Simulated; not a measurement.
# Sc4Al: properties of a relaxed candidate, part 3 of 3

Aim: for this structure of Sc4Al, see whether it has a gap, which orbitals make up the states near it and how charge is shared, tighten the relaxation, compute its phonons and see how the gap depends on the functional.

DFT PBE, scalar-relativistic, plane waves, PAW. The steps go on from the part before.

## 4. Force constants and dispersion

input.yaml reads:

```yaml
crystal:
  lattice:
    - [-3.5479674424, 3.5479674424, 2.2354068828]
    - [3.5479674424, -3.5479674424, 2.2354068828]
    - [3.5479674424, 3.5479674424, -2.2354068828]
  atoms:
    - { symbol: Sc, position: [0.7998543595, 0.3917417791, 0.1915961386] }
    - { symbol: Sc, position: [0.3917417791, 0.2001456405, 0.5918874196] }
    - { symbol: Sc, position: [0.6082582209, 0.7998543595, 0.4081125804] }
    - { symbol: Sc, position: [0.2001456405, 0.6082582209, 0.8084038614] }
    - { symbol: Al, position: [0.0, 0.0, 0.0] }
basis:
  ecutwfc: 420
kpoints:
  mp_grid: { grid: [10, 10, 10] }
hamiltonian:
  xc: pbe
scf:
  occupations: { method: fermi_dirac, width: 0.15 }
output:
  eigenvalues: true
phonons:
  method: dfpt
  eigenvectors: true
  qmesh: [2, 2, 2]
  temperatures: { t_max: 1000, t_step: 100 }
  qpath:
    path:
      - [[0.0, 0.0, 0.0], [-0.5, 0.5, 0.0], [-0.5, 0.5, 0.5], [0.0, 0.0, 0.0], [-0.34924164, -0.34924164, 0.34924164]]
      - [[-0.65075836, 0.34924164, 0.65075836], [-0.5, 0.5, 0.5]]
      - [[-0.5, 0.5, 0.0], [-0.75, 0.25, 0.25], [-0.5, 0.0, 0.5], [0.0, 0.0, 0.0]]
    npoints: 8
```

On the command line:

```console
$ dft run input.yaml --threads 1 --pin off --max-ram 3072MiB --backend cpu --events-out ev --progress --plain --runs-dir out
```

The log of the run:

```text
Warning: RAYON_NUM_THREADS=1 ignored (pool sized by the plan → 1); use --threads N
band count auto-derived: 30 (N_el = 47.0; filled up to band 24; 29 by the electrons, moments and atoms)
[... 9 set-up lines as earlier in the session ...]
Crystal: 5 atoms, lattice volume = 112.558 Å³
Basis set: ecut = 420 eV, 2219 PW (Γ), exchange–correlation on 80×80×80 points (8 copies of the dense FFT grid, shifted against one another)
Bands: 30, of which v1, the nominal top of the filled ones, is band 24 counted from 1 (23 counted from 0)
[... 1 set-up line as earlier in the session ...]
k-points: 144 of 1000
[... 8 set-up lines as earlier in the session ...]
SCF iter   1: F=—  HF=-9081.699385 eV  |F-HF|=—  |Δ(HF+E_count)|=         —  Δρ=2.29e-3  dr2=9.44e-3  ethr=1.77e-3  ⟨swp⟩=4.7  Hψ=39860  notcnv=0
automatic band count: the SCF goes on with 36 bands, as 30 were too few: they end inside the smearing window of the response
preconditioner: auto → Kerker (q_TF=auto, 2.359 Å⁻¹)  [metal: Δε(μ)=0.004 eV  Ē_g=3.636 eV  σ=0.150 eV  W_gap=0.01  n_scr=16 (ndim 8)  ℏωp=13.6 eV  f_vac=0.000  D(μ)=7.41/eV (n_scr^D=70)]
SCF iter   2: F=—  HF=-9081.697398 eV  |F-HF|=—  |Δ(HF+E_count)|=   1.99e-3  Δρ=1.29e-3  dr2=3.68e-3  ethr=2.01e-5  ⟨swp⟩=1.0  Hψ=6341  notcnv=0
SCF iter   3: F=—  HF=-9081.696863 eV  |F-HF|=—  |Δ(HF+E_count)|=   5.35e-4  Δρ=1.69e-4  dr2=5.45e-5  ethr=7.83e-6  ⟨swp⟩=2.0  Hψ=6250  notcnv=0
SCF iter   4: F=—  HF=-9081.696851 eV  |F-HF|=—  |Δ(HF+E_count)|=   1.17e-5  Δρ=5.48e-5  dr2=5.74e-6  ethr=1.16e-7  ⟨swp⟩=2.0  Hψ=6106  notcnv=0
SCF iter   5: F=—  HF=-9081.696851 eV  |F-HF|=—  |Δ(HF+E_count)|=   3.89e-7  Δρ=1.12e-5  dr2=1.94e-7  ethr=1.22e-8  ⟨swp⟩=2.0  Hψ=6205  notcnv=0
SCF iter   6: F=—  HF=-9081.696851 eV  |F-HF|=—  |Δ(HF+E_count)|=   3.58e-8  Δρ=2.82e-6  dr2=1.07e-8  ethr=4.12e-10  ⟨swp⟩=2.3  Hψ=7422  notcnv=0
SCF iter   7: F=—  HF=-9081.696851 eV  |F-HF|=—  |Δ(HF+E_count)|=  8.91e-10  Δρ=7.52e-7  dr2=7.06e-10  ethr=2.28e-11  ⟨swp⟩=2.9  Hψ=8730  notcnv=0
SCF iter   8: F=—  HF=-9081.696851 eV  |F-HF|=—  |Δ(HF+E_count)|=  1.26e-10  Δρ=1.55e-7  dr2=3.12e-11  ethr=1.50e-12  ⟨swp⟩=2.8  Hψ=8730  notcnv=0
SCF iter   9: F=-9081.696851 eV  HF=-9081.696851 eV  |F-HF|=0.00e0  |Δ(HF+E_count)|=  1.82e-12  Δρ=3.62e-8  dr2=1.38e-12  ethr=1.00e-12  ⟨swp⟩=4.1  Hψ=17005  notcnv=0
SCF 1 converged in 9 iterations: F = -9081.696851 eV  dr2 = 1.38e-12
phonons: the bands overlap, so this run is a metal and interpolates without the dipole-dipole term. If the crystal is really an insulator or semiconductor, its LO-TO splitting is missing
NSCF: frozen V_eff on 144 k-points
NSCF: frozen V_eff on 282 k-points
DFPT response loops at q = (0, 0, 0) (fractional): preconditioner auto → Kerker (q_TF=auto, 2.359 Å⁻¹) (partly filled bands, converged f_vac=0.000); β = 1.00, the filter's whole step (`scf.mixing.beta` (0.50) is not read by the response loops under this deck's `scf.mixing.preconditioner`; to damp them name `kerker` or `kerker_dos`, under which they read `scf.mixing.beta`, and type it under 1.00, their step now; both keys bind the ground state too); Broyden in place of MSR1
NSCF: frozen V_eff on 564 k-points
DFPT response loops at q = (0, 0, -0.5) (fractional): mixed as the last ones told, above
phonons.qmesh, q = [0.0000, 0.0000, -0.5000]: its response loops start from zero, take more passes and end by a threshold: the memory limit or budget leaves too little room for the subspace of the ground state's own states beside the solves, or none could be made (phonons.method)
```

Wall time 28 min (1 thread of Intel Xeon Platinum 8259CL at 2.50GHz (Skylake/Cascade Lake), shared host).

It was stopped at the time limit.

## 5. Linear response at Γ

input.yaml, as its differences from that of step 4:

```diff
@@ -24,9 +24 @@
   eigenvectors: true
-  qmesh: [2, 2, 2]
-  temperatures: { t_max: 1000, t_step: 100 }
-  qpath:
-    path:
-      - [[0.0, 0.0, 0.0], [-0.5, 0.5, 0.0], [-0.5, 0.5, 0.5], [0.0, 0.0, 0.0], [-0.34924164, -0.34924164, 0.34924164]]
-      - [[-0.65075836, 0.34924164, 0.65075836], [-0.5, 0.5, 0.5]]
-      - [[-0.5, 0.5, 0.0], [-0.75, 0.25, 0.25], [-0.5, 0.0, 0.5], [0.0, 0.0, 0.0]]
-    npoints: 8
```

On the command line:

```console
$ dft run input.yaml --threads 1 --pin off --max-ram 3072MiB --backend cpu --events-out ev --progress --plain --runs-dir out
```

The log of the run:

```text
Warning: RAYON_NUM_THREADS=1 ignored (pool sized by the plan → 1); use --threads N
band count auto-derived: 30 (N_el = 47.0; filled up to band 24; 29 by the electrons, moments and atoms)
zone centre: on kpoints.mp_grid the ground state, and the responses unless they are solved on pairs of k-points, stand on 282 of the mesh's 1000 k-points, reduced under 2 symmetry operations, with k and −k counted as one. Each operation leaves every solved displacement unchanged or reverses it
[... 9 set-up lines as earlier in the session ...]
Crystal: 5 atoms, lattice volume = 112.558 Å³
Basis set: ecut = 420 eV, 2219 PW (Γ), exchange–correlation on 80×80×80 points (8 copies of the dense FFT grid, shifted against one another)
Bands: 30, of which v1, the nominal top of the filled ones, is band 24 counted from 1 (23 counted from 0)
[... 1 set-up line as earlier in the session ...]
k-points: 282 of 1000 (irreducible under 2 space group operations, time reversal used)
[... 8 set-up lines as earlier in the session ...]
SCF iter   1: F=—  HF=-9081.699304 eV  |F-HF|=—  |Δ(HF+E_count)|=         —  Δρ=2.29e-3  dr2=9.44e-3  ethr=1.77e-3  ⟨swp⟩=4.7  Hψ=77956  notcnv=0
automatic band count: the SCF goes on with 36 bands, as 30 were too few: they end inside the smearing window of the response
preconditioner: auto → Kerker (q_TF=auto, 2.359 Å⁻¹)  [metal: Δε(μ)=0.004 eV  Ē_g=3.636 eV  σ=0.150 eV  W_gap=0.01  n_scr=16 (ndim 8)  ℏωp=13.6 eV  f_vac=0.000  D(μ)=7.41/eV (n_scr^D=70)]
SCF iter   2: F=—  HF=-9081.697398 eV  |F-HF|=—  |Δ(HF+E_count)|=   1.91e-3  Δρ=1.29e-3  dr2=3.68e-3  ethr=2.01e-5  ⟨swp⟩=1.0  Hψ=12435  notcnv=0
SCF iter   3: F=—  HF=-9081.696863 eV  |F-HF|=—  |Δ(HF+E_count)|=   5.36e-4  Δρ=1.68e-4  dr2=5.41e-5  ethr=7.83e-6  ⟨swp⟩=2.0  Hψ=12245  notcnv=0
SCF iter   4: F=—  HF=-9081.696851 eV  |F-HF|=—  |Δ(HF+E_count)|=   1.11e-5  Δρ=5.44e-5  dr2=5.65e-6  ethr=1.15e-7  ⟨swp⟩=2.0  Hψ=11975  notcnv=0
SCF iter   5: F=—  HF=-9081.696851 eV  |F-HF|=—  |Δ(HF+E_count)|=   7.55e-7  Δρ=1.11e-5  dr2=1.88e-7  ethr=1.20e-8  ⟨swp⟩=2.0  Hψ=12167  notcnv=0
SCF iter   6: F=—  HF=-9081.696851 eV  |F-HF|=—  |Δ(HF+E_count)|=   1.32e-7  Δρ=2.79e-6  dr2=1.06e-8  ethr=3.99e-10  ⟨swp⟩=2.3  Hψ=14462  notcnv=0
SCF iter   7: F=—  HF=-9081.696851 eV  |F-HF|=—  |Δ(HF+E_count)|=  8.39e-10  Δρ=7.38e-7  dr2=6.97e-10  ethr=2.25e-11  ⟨swp⟩=2.8  Hψ=16901  notcnv=0
SCF iter   8: F=—  HF=-9081.696851 eV  |F-HF|=—  |Δ(HF+E_count)|=  1.29e-10  Δρ=1.56e-7  dr2=3.09e-11  ethr=1.48e-12  ⟨swp⟩=2.5  Hψ=16326  notcnv=0
SCF iter   9: F=-9081.696851 eV  HF=-9081.696851 eV  |F-HF|=0.00e0  |Δ(HF+E_count)|=  1.82e-12  Δρ=3.63e-8  dr2=1.37e-12  ethr=1.00e-12  ⟨swp⟩=4.1  Hψ=33324  notcnv=0
SCF 1 converged in 9 iterations: F = -9081.696851 eV  dr2 = 1.37e-12
DFPT response loops at Γ: preconditioner auto → Kerker (q_TF=auto, 2.359 Å⁻¹) (partly filled bands, converged f_vac=0.000); β = 1.00, the filter's whole step (`scf.mixing.beta` (0.50) is not read by the response loops under this deck's `scf.mixing.preconditioner`; to damp them name `kerker` or `kerker_dos`, under which they read `scf.mixing.beta`, and type it under 1.00, their step now; both keys bind the ground state too); Broyden in place of MSR1
the run's response loops start from zero, take more passes and end by a threshold: the memory limit or budget leaves too little room for the subspace of the ground state's own states beside the solves, or none could be made (phonons.method)
```

Run time: 9.5 min. Hardware: 1 thread of Intel Xeon Platinum 8259CL at 2.50GHz (Skylake/Cascade Lake), shared host.

It was stopped at the time limit.

## 6. Level of theory: LDA

input.yaml reads:

```yaml
crystal:
  lattice:
    - [-3.534551, 3.534551, 2.236502]
    - [3.534551, -3.534551, 2.236502]
    - [3.534551, 3.534551, -2.236502]
  atoms:
    - { symbol: Sc, position: [0.800859, 0.391554, 0.192413] }
    - { symbol: Sc, position: [0.391554, 0.199141, 0.590695] }
    - { symbol: Sc, position: [0.608446, 0.800859, 0.409305] }
    - { symbol: Sc, position: [0.199141, 0.608446, 0.807587] }
    - { symbol: Al, position: [0.0, 0.0, 0.0] }
basis:
  ecutwfc: 420
kpoints:
  mp_grid: { grid: [10, 10, 10] }
  band_path:
    path:
      - [[0.0, 0.0, 0.0], [-0.5, 0.5, 0.0], [-0.5, 0.5, 0.5], [0.0, 0.0, 0.0], [-0.35009447, -0.35009447, 0.35009447]]
      - [[-0.64990553, 0.35009447, 0.64990553], [-0.5, 0.5, 0.5]]
      - [[-0.5, 0.5, 0.0], [-0.75, 0.25, 0.25], [-0.5, 0.0, 0.5], [0.0, 0.0, 0.0]]
    npoints: 14
hamiltonian:
  xc: lda
scf:
  occupations: { method: gaussian, width: 0.1 }
  n_extra_bands: 12
output:
  forces: true
  stress: true
  eigenvalues: true
  populations: true
  dos: { projected: true, de: 0.02, nscf_kmesh: { grid: [12, 12, 12] } }
  bader: true
  write_density: true
  write_potential: true
  elf: true
  volumetric_format: npy
```

On the command line:

```console
$ dft run input.yaml --threads 1 --pin off --max-ram 3072MiB --backend cpu --events-out ev --progress --plain --runs-dir out
```

The log of the run:

```text
Warning: RAYON_NUM_THREADS=1 ignored (pool sized by the plan → 1); use --threads N
scf.n_extra_bands = 12 over 24 filled bands (N_el = 47.0): the run solves 36 bands
[... 4 set-up lines as earlier in the session ...]
Functional definition: SPW92
  exchange = slater_x
  correlation = pw_c
Crystal: 5 atoms, lattice volume = 111.763 Å³
Basis set: ecut = 420 eV, 2163 PW (Γ)
Bands: 36, of which v1, the nominal top of the filled ones, is band 24 counted from 1 (23 counted from 0)
[... 2 set-up lines as earlier in the session ...]
k-points: 144 of 1000
[... 3 set-up lines as earlier in the session ...]
PAW frozen core: Sc, regenerated for the run's functional, and the local potential with it (the file was generated under x = pbe(κ = 0.804, μ = 0.2195149727645171), c = pbe(β = 0.06672455060314922))
PAW frozen core: Al, regenerated for the run's functional, and the local potential with it (the file was generated under x = pbe(κ = 0.804, μ = 0.2195149727645171), c = pbe(β = 0.06672455060314922))
[... 4 set-up lines as earlier in the session ...]
Functional: x = slater, c = lda
SCF iter   1: F=—  HF=-8869.617677 eV  |F-HF|=—  |Δ(HF+E_count)|=         —  Δρ=4.92e-3  dr2=1.63e-2  ethr=1.77e-3  ⟨swp⟩=4.9  Hψ=21579  notcnv=0
preconditioner: auto → Kerker (q_TF=auto, 2.362 Å⁻¹)  [metal: Δε(μ)=0.008 eV  Ē_g=3.601 eV  σ=0.100 eV  W_gap=0.05  n_scr=16 (ndim 8)  ℏωp=13.6 eV  f_vac=0.000  D(μ)=7.95/eV (n_scr^D=90)]
SCF iter   2: F=—  HF=-8869.615129 eV  |F-HF|=—  |Δ(HF+E_count)|=   2.55e-3  Δρ=2.69e-3  dr2=5.65e-3  ethr=3.46e-5  ⟨swp⟩=1.0  Hψ=6344  notcnv=0
SCF iter   3: F=—  HF=-8869.614689 eV  |F-HF|=—  |Δ(HF+E_count)|=   4.41e-4  Δρ=5.19e-4  dr2=3.73e-4  ethr=1.20e-5  ⟨swp⟩=1.4  Hψ=4556  notcnv=0
SCF iter   4: F=—  HF=-8869.614609 eV  |F-HF|=—  |Δ(HF+E_count)|=   7.96e-5  Δρ=8.92e-5  dr2=8.85e-6  ethr=7.93e-7  ⟨swp⟩=1.9  Hψ=4814  notcnv=0
SCF iter   5: F=—  HF=-8869.614609 eV  |F-HF|=—  |Δ(HF+E_count)|=   3.95e-7  Δρ=1.91e-5  dr2=3.83e-7  ethr=1.88e-8  ⟨swp⟩=2.0  Hψ=5482  notcnv=0
SCF iter   6: F=-8869.614609 eV  HF=-8869.614609 eV  |F-HF|=6.54e-9  |Δ(HF+E_count)|=   2.53e-8  Δρ=4.25e-6  dr2=1.96e-8  ethr=2.13e-10  ⟨swp⟩=10.1  Hψ=25969  notcnv=0
SCF 1 converged in 6 iterations: F = -8869.614609 eV  dr2 = 1.96e-8
NSCF: frozen V_eff on 115 k-points
NSCF: frozen V_eff on 242 k-points
SCF converged after 6 iterations
Free energy (F): -8869.614609 eV
Harris-Foulkes:  -8869.614609 eV  (|F-HF|=6.54e-9)
Internal energy: -8869.574502 eV  (E = F + TS)
E sigma→0 (E₀):  -8869.594556 eV
Entropy (-TS):   -0.040107 eV (-8.021 meV/atom)
Fermi energy:    9.009564 eV
--- Per-component energies (eV) ---
  E_band       = -656.786109
  E_kinetic    = 1064.508314
  E_local      = -3572.990102  (includes V_loc(G=0)·N_el)
  E_nonlocal   = 359.817216
  E_hartree    = 1253.594154
  E_xc         = -450.438282
  E_vxc        = -541.743012  (∫ρ·V_xc dr)
  E_paw        = -4083.823531  (= ΣΔE_a)
  E_vpaw       = -473.568696  (= ΣTr[D̂ρ^β])
  E_aug_tail   = 0.000036  (compensation charges beyond the density's cutoff)
  E_ewald      = -3441.517715
  E_core_change = 1.275408  (= ΣΔE_core)
  E_smearing   = -0.040107  (= −TS)
  E_closure    = 0.000000  (closes the sum)
  Σ components = -8869.614609   (vs F -8869.614609, Δ=0.00e0)
--- Forces (eV/Å), atoms counted from 1 ---
  atom   1  Sc     0.01265439     0.01901754     0.00000000
  atom   2  Sc    -0.01901754     0.01265439     0.00000000
  atom   3  Sc     0.01901754    -0.01265439     0.00000000
  atom   4  Sc    -0.01265439    -0.01901754    -0.00000000
  atom   5  Al    -0.00000000     0.00000000     0.00000000
  max |Σ_I F_I| component: 6.94e-18 eV/Å
--- Stress (GPa, compression-positive) ---
       -4.903053      -0.000000      -0.000000
        0.000000      -4.903053      -0.000000
        0.000000       0.000000      -4.893630
  P = ⅓ Tr σ = -4.8999 GPa (-48.999 kbar)
--- Band table (eV; the first three rows and the last of 144) ---
  k-point 0: bands = ["-39.7835", "-39.6995", "-39.6871", "-39.6871", "-18.8454", "-18.7782", "-18.7436", "-18.7436", "-18.7106", "-18.7106", "-18.6902", "-18.6094", "-18.5434", "-18.4790", "-18.4520", "-18.4520", "2.5784", "7.4305", "7.4305", "7.4706", "8.0615", "8.6416", "8.9673", "8.9673", "9.0591", "9.5782", "9.5782", "10.0693", "10.2229", "11.3992", "11.3992", "11.7640", "11.7640", "11.9686", "12.0841", "12.2709"]
  k-point 1: bands = ["-39.7818", "-39.7023", "-39.6870", "-39.6862", "-18.8423", "-18.7849", "-18.7583", "-18.7437", "-18.7138", "-18.6989", "-18.6728", "-18.6050", "-18.5452", "-18.4813", "-18.4604", "-18.4516", "2.6392", "6.9300", "7.4392", "7.8589", "8.0926", "8.4592", "8.9984", "9.0142", "9.1037", "9.5692", "9.6530", "10.0696", "10.2667", "11.3265", "11.3968", "11.6681", "11.7346", "11.9523", "12.1455", "12.3038"]
  k-point 2: bands = ["-39.7768", "-39.7092", "-39.6867", "-39.6847", "-18.8399", "-18.7891", "-18.7817", "-18.7442", "-18.7189", "-18.6756", "-18.6418", "-18.5949", "-18.5502", "-18.4883", "-18.4839", "-18.4506", "2.8154", "6.3546", "7.4628", "7.9953", "8.1812", "8.3188", "8.9270", "9.1036", "9.1978", "9.5494", "9.8096", "10.1007", "10.3881", "11.1571", "11.3917", "11.5644", "11.6427", "11.8311", "12.2977", "12.3753"]
  k-point 143: bands = ["-39.7286", "-39.7286", "-39.7148", "-39.6856", "-18.8907", "-18.7717", "-18.7475", "-18.7272", "-18.7272", "-18.6236", "-18.5702", "-18.5702", "-18.5456", "-18.5456", "-18.5331", "-18.5097", "4.1450", "6.0495", "6.0495", "7.0231", "7.7239", "8.6943", "8.7180", "9.0361", "9.8367", "9.8367", "10.0732", "10.0732", "10.1522", "10.5139", "11.2373", "11.7515", "11.7515", "11.9685", "12.0744", "12.1908"]
--- Löwdin populations: 5 sites ---
  site symbol       q [e]
     0     Sc     10.6940
     1     Sc     10.6940
     2     Sc     10.6940
     3     Sc     10.6940
     4     Al      3.9030
  spilling = 0.006831 (of n_electrons = 47.000000)
--- Bader charges: 5 sites ---
  site symbol  charge [e]  shift [e] shared [e]
     0     Sc      0.4502     0.0000     0.4310
     1     Sc      0.4502     0.0000     0.4310
     2     Sc      0.4502     0.0000     0.4310
     3     Sc      0.4502     0.0000     0.4310
     4     Al     -1.7241     0.0000    -1.7241
  maxima off the nuclei: 2, with 0.0767 electrons
  on the straight line to a nucleus their density falls by 1.4e-3 of itself; PAW files or a low cutoff
  can make one that falls by little (a run on other files and one at a higher cutoff tell): if they did, read the shared
  charge, to which what the maxima have on the atom's side is counted
  estimated error of the sums over rays = 7.0e-4 e
```

Run time: 2.5 min. Hardware: 1 thread of Intel Xeon Platinum 8259CL at 2.50GHz (Skylake/Cascade Lake), shared host; peak memory 0.88 GiB.

Per atom:

| atom | Löwdin electrons |
| --- | --- |
| Sc1 | 10.69 |
| Sc2 | 10.69 |
| Sc3 | 10.69 |
| Sc4 | 10.69 |
| Al5 | 3.90 |

The Löwdin counts miss 0.32 of the 47 electrons, which the atomic orbitals do not span, so they are no charges.

From bands.tsv, the levels nearest the Fermi level at the path's corners, in eV from the Fermi level:

```
point  band 20  band 21  band 22  band 23  band 24  band 25  band 26  band 27
    Γ    -1.54    -0.95    -0.37    -0.04    -0.04     0.05     0.57     0.57
    X    -1.33    -0.48    -0.41    -0.39    -0.16     0.47     0.57     0.93
    M    -1.99    -1.29    -0.32    -0.29     0.03     0.83     0.83     1.06
    Γ    -1.54    -0.95    -0.37    -0.04    -0.04     0.05     0.57     0.57
    Z    -2.32    -1.63    -0.35    -0.05     0.14     0.14     0.52     0.88
   Z0    -2.32    -1.63    -0.35    -0.05     0.14     0.14     0.52     0.88
    M    -1.99    -1.29    -0.32    -0.29     0.03     0.83     0.83     1.06
    X    -1.33    -0.48    -0.41    -0.39    -0.16     0.47     0.57     0.93
    P    -2.25    -0.52    -0.42    -0.42     0.26     0.55     0.55     0.68
    N    -1.65    -0.97    -0.54    -0.14     0.12     0.35     0.44     0.95
    Γ    -1.54    -0.95    -0.37    -0.04    -0.04     0.05     0.57     0.57
```

States per cell in windows of 1 eV, from dos.tsv and pdos.tsv (zero at the Fermi level):

| from | to | total | Sc 4s | Sc 3d | Al 3p |
| --- | --- | --- | --- | --- | --- |
| -6 | -5 | 1.16 | 0.49 | 0.10 | 0.03 |
| -5 | -4 | 0.69 | 0.13 | 0.14 | 0.01 |
| -4 | -3 | 0.86 | 0.40 | 0.13 | 0.25 |
| -3 | -2 | 2.14 | 0.65 | 0.61 | 0.68 |
| -2 | -1 | 3.54 | 0.68 | 1.84 | 0.90 |
| -1 | 0 | 6.57 | 0.46 | 5.07 | 0.74 |
| 0 | 1 | 6.67 | 0.18 | 5.64 | 0.34 |
| 1 | 2 | 6.39 | 0.17 | 5.67 | 0.19 |

The solved bands begin to run out at 3.0 eV, so nothing above is shown.

A further 32 or so states lie below the table's range.

The maps below are laid out on this run's own conventional cell (a, b, c = 7.069, 7.069, 4.473 Å).

Density in a lattice plane of the grid's cell (edges 7.07 and 7.07 Å, at 0.000 of the third edge), which holds Sc and Al.

Values in e/Å³, 12 rows by 12 columns:
```
0.13 0.19 0.16 0.12 0.11 0.12 0.23 0.89 0.53 0.15 0.17 0.19
0.18 0.17 0.14 0.12 0.12 0.14 1.11 6.91 4.95 0.31 0.14 0.16
0.12 0.15 0.31 0.27 0.14 0.13 0.85 5.86 3.92 0.27 0.12 0.12
0.11 0.53 4.97 3.92 0.30 0.11 0.14 0.39 0.30 0.14 0.12 0.11
0.13 0.89 6.88 5.86 0.39 0.10 0.09 0.09 0.11 0.13 0.14 0.12
0.13 0.23 1.11 0.85 0.14 0.09 0.09 0.09 0.14 0.85 1.11 0.23
0.13 0.12 0.14 0.13 0.11 0.09 0.09 0.10 0.39 5.86 6.88 0.89
0.11 0.11 0.12 0.14 0.30 0.39 0.14 0.11 0.30 3.92 4.97 0.53
0.12 0.12 0.12 0.27 3.92 5.86 0.85 0.13 0.14 0.27 0.31 0.15
0.18 0.16 0.14 0.31 4.95 6.91 1.11 0.14 0.12 0.12 0.14 0.17
0.13 0.19 0.17 0.15 0.53 0.89 0.23 0.12 0.11 0.12 0.16 0.19
0.06 0.13 0.18 0.12 0.11 0.13 0.13 0.13 0.11 0.12 0.18 0.13
```
Columns run along the first of these edges and rows up along the second, over one cell in 12 and 12 even steps from the bottom left corner. Atoms in the plane (fractional): Sc at (0.39, 0.20), Sc at (0.20, 0.61), Sc at (0.80, 0.39), Sc at (0.61, 0.80), Al at (0.00, 0.00).

ELF in the same plane.

Values, 12 rows by 12 columns:
```
0.13 0.53 0.68 0.61 0.65 0.43 0.12 0.49 0.31 0.12 0.62 0.53
0.68 0.62 0.43 0.43 0.65 0.23 0.56 0.36 0.68 0.17 0.43 0.68
0.47 0.12 0.17 0.14 0.23 0.19 0.50 0.58 0.74 0.14 0.43 0.61
0.20 0.32 0.69 0.74 0.18 0.19 0.06 0.23 0.17 0.23 0.65 0.65
0.21 0.48 0.37 0.59 0.22 0.18 0.31 0.18 0.19 0.19 0.23 0.43
0.29 0.12 0.56 0.50 0.07 0.31 0.44 0.31 0.07 0.50 0.56 0.12
0.21 0.43 0.23 0.19 0.19 0.18 0.31 0.18 0.22 0.59 0.37 0.48
0.20 0.65 0.65 0.23 0.17 0.23 0.06 0.19 0.18 0.74 0.69 0.32
0.47 0.61 0.43 0.14 0.74 0.58 0.50 0.19 0.23 0.14 0.17 0.12
0.68 0.68 0.43 0.17 0.68 0.36 0.56 0.23 0.65 0.43 0.43 0.62
0.13 0.53 0.62 0.12 0.31 0.49 0.12 0.43 0.65 0.61 0.68 0.53
0.35 0.13 0.68 0.47 0.20 0.21 0.29 0.21 0.20 0.47 0.68 0.13
```
Columns run along the first of these edges and rows up along the second, over one cell in 12 and 12 even steps from the bottom left corner. Atoms in the plane (fractional): Sc at (0.39, 0.20), Sc at (0.20, 0.61), Sc at (0.80, 0.39), Sc at (0.61, 0.80), Al at (0.00, 0.00).

Both are smooth fields of the valence electrons: close to the nuclei they are not physical.

Maxima of ELF outside the ion cores: 0.73 on the Al–Sc line, 1.2 Å from Al; 0.73 beside Al, off the lines to its neighbours, 1.1 Å from Al; 0.72 between the atoms, 1.9 Å from Sc.

## 7. Comparison of the levels of theory

| level | gap (eV) | pressure (GPa) | CPU time | against the first |
| --- | --- | --- | --- | --- |
| PBE | 0.00 | 0.0 | 2.5 min | × 1 |
| LDA | 0.00 | -4.9 | 2.4 min | × 0.97 |

All at the geometry relaxed with the first.

## 8. What came out

This closing draws on all 3 parts.

| quantity | value |
| --- | --- |
| gap | none (metal) |
| states at the Fermi level | 8.42 per eV per cell |
| gap (LDA) | none (metal) |
| states at the Fermi level (LDA) | 7.87 per eV per cell |

**Reading.** It comes out metallic. Of the projected weight within 0.25 eV of the Fermi level, the largest part is Sc 3d (90 %). All levels find a metal. At this fixed cell LDA gives -4.9 GPa, so it would relax to a smaller volume.
